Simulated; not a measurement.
# LaH3: band gap under strain

Aim: follow the gap of LaH3 built on the database structure prototype through these states: +5.4 % biaxial strain in x and y, free along z; -2.0 % biaxial strain in x and y, z held. The table at the end shows which levels were run.

Program: an electronic-structure code. PAW datasets, plane waves. Computed at 0 K without zero-point motion; spin polarisation is off.

### 1 The structure to begin with

The unstrained cell was relaxed with r2SCAN; in each strained cell the atoms were relaxed again with r2SCAN. Names of k-points are those of the unstrained zone, where strain can split equivalent points. First state: +5.4 % biaxial strain in x and y, free along z.

Space group I4/mmm (No. 139), tetragonal; a = 4.151 Å, c = 5.189 Å in the conventional setting, 11.18 Å³ an atom. Near La stand 10 H at 2.45–2.59 Å; near H stand 4 La at 2.45 Å and 6 H at 2.45–2.59 Å; near H stand 8 H at 2.45 Å and 2 La at 2.59 Å.

Coordinates:

```cif
data_structure
_symmetry_space_group_name_H-M 'P 1'
_symmetry_Int_Tables_number 1
_cell_length_a 3.9176
_cell_length_b 3.9176
_cell_length_c 3.9176
_cell_angle_alpha 116.010
_cell_angle_beta 116.010
_cell_angle_gamma 97.061
_cell_volume 44.71
loop_
_atom_site_label
_atom_site_type_symbol
_atom_site_fract_x
_atom_site_fract_y
_atom_site_fract_z
_atom_site_occupancy
La1 La 0.00000 0.00000 0.00000 1
H1 H 0.75000 0.25000 0.50000 1
H2 H 0.25000 0.75000 0.50000 1
H3 H 0.50000 0.50000 0.00000 1
```

From earlier runs on the unstrained cell: PBE -0.15 eV, r2SCAN 0.15 eV, HSE06 0.26 eV; a = 5.573 Å.

### 2 +5.4 % biaxial strain in x and y, free along z: PBE

Contents of input.yaml:

```yaml
crystal:
  lattice:
    - [-2.0756861233, 2.0756861233, 2.5942838176]
    - [2.0756861233, -2.0756861233, 2.5942838176]
    - [2.0756861233, 2.0756861233, -2.5942838176]
  atoms:
    - { symbol: La, position: [0.0, 0.0, 0.0] }
    - { symbol: H, position: [0.75, 0.25, 0.5] }
    - { symbol: H, position: [0.25, 0.75, 0.5] }
    - { symbol: H, position: [0.5, 0.5, 0.0] }
kpoints:
  mp_grid: { grid: [10, 10, 10] }
  band_path:
    path:
      - [0.0, 0.0, 0.0]
      - [0.0, 0.0, 0.5]
      - [0.25, 0.25, 0.25]
      - [0.0, 0.5, 0.0]
      - [0.5, 0.5, -0.5]
      - [0.3749203323, 0.6250796677, -0.3749203323]
      - [-0.3749203323, 0.3749203323, 0.3749203323]
      - [-0.2498406647, 0.2498406647, 0.5]
      - [0.5, 0.5, -0.2498406647]
    npoints: 1
hamiltonian:
  xc: pbe
scf:
  occupations: { method: fermi_dirac, width: 0.02 }
  n_extra_bands: 5
output:
  forces: true
  stress: true
  eigenvalues: true
  write_density: true
  write_potential: true
  elf: true
  volumetric_format: npy
```

On the command line:

```console
$ dft run input.yaml --threads 4 --pin off --max-ram 4608MiB --backend cpu --events-out ev --progress --plain --runs-dir out
```

Further steps of the session: +5.4 % biaxial strain in x and y, free along z: r2SCAN; +5.4 % biaxial strain in x and y, free along z: HSE06; -2.0 % biaxial strain in x and y, z held: PBE; -2.0 % biaxial strain in x and y, z held: r2SCAN; -2.0 % biaxial strain in x and y, z held: HSE06.

Before running it: what results should come out?

As calculated:

Least gap in eV (negative: overlap), with the change from the unstrained cell in brackets:

```
                                         state  volume change (%)            PBE        r2SCAN         HSE06
+5.4 % biaxial strain in x and y, free along z               +3.3   0.12 (+0.27)  0.44 (+0.29)  0.61 (+0.35)
      -2.0 % biaxial strain in x and y, z held               -4.0  -0.21 (-0.06)  0.02 (-0.13)  0.12 (-0.14)
```

What this shows: With HSE06, of the states in the table +5.4 % biaxial strain in x and y, free along z shifts the gap most, by +0.358 eV. PBE and HSE06 differ by 0.41 eV on the unstrained gap, and by at most 0.09 eV on its change. Under -2.0 % biaxial strain in x and y, z held PBE gives no gap, or under 0.02 eV, while HSE06 has one. Spin-orbit coupling is left out of the table, though the cell holds La (Z = 57); in an element this heavy it can shift bands and gaps by tenths of an eV.

Wall-clock times with 4 atoms in the input: PBE single point (3 runs), 1.8 to 2.4 s each; r2SCAN single point (3 runs), 3.3 to 3.8 s each; HSE06 single point (3 runs), 56 to 57 s each. They ran on 4 threads of Arm Neoverse V1. Each time covers all that its run computed. The hosts were shared with other jobs. The program was a development build.
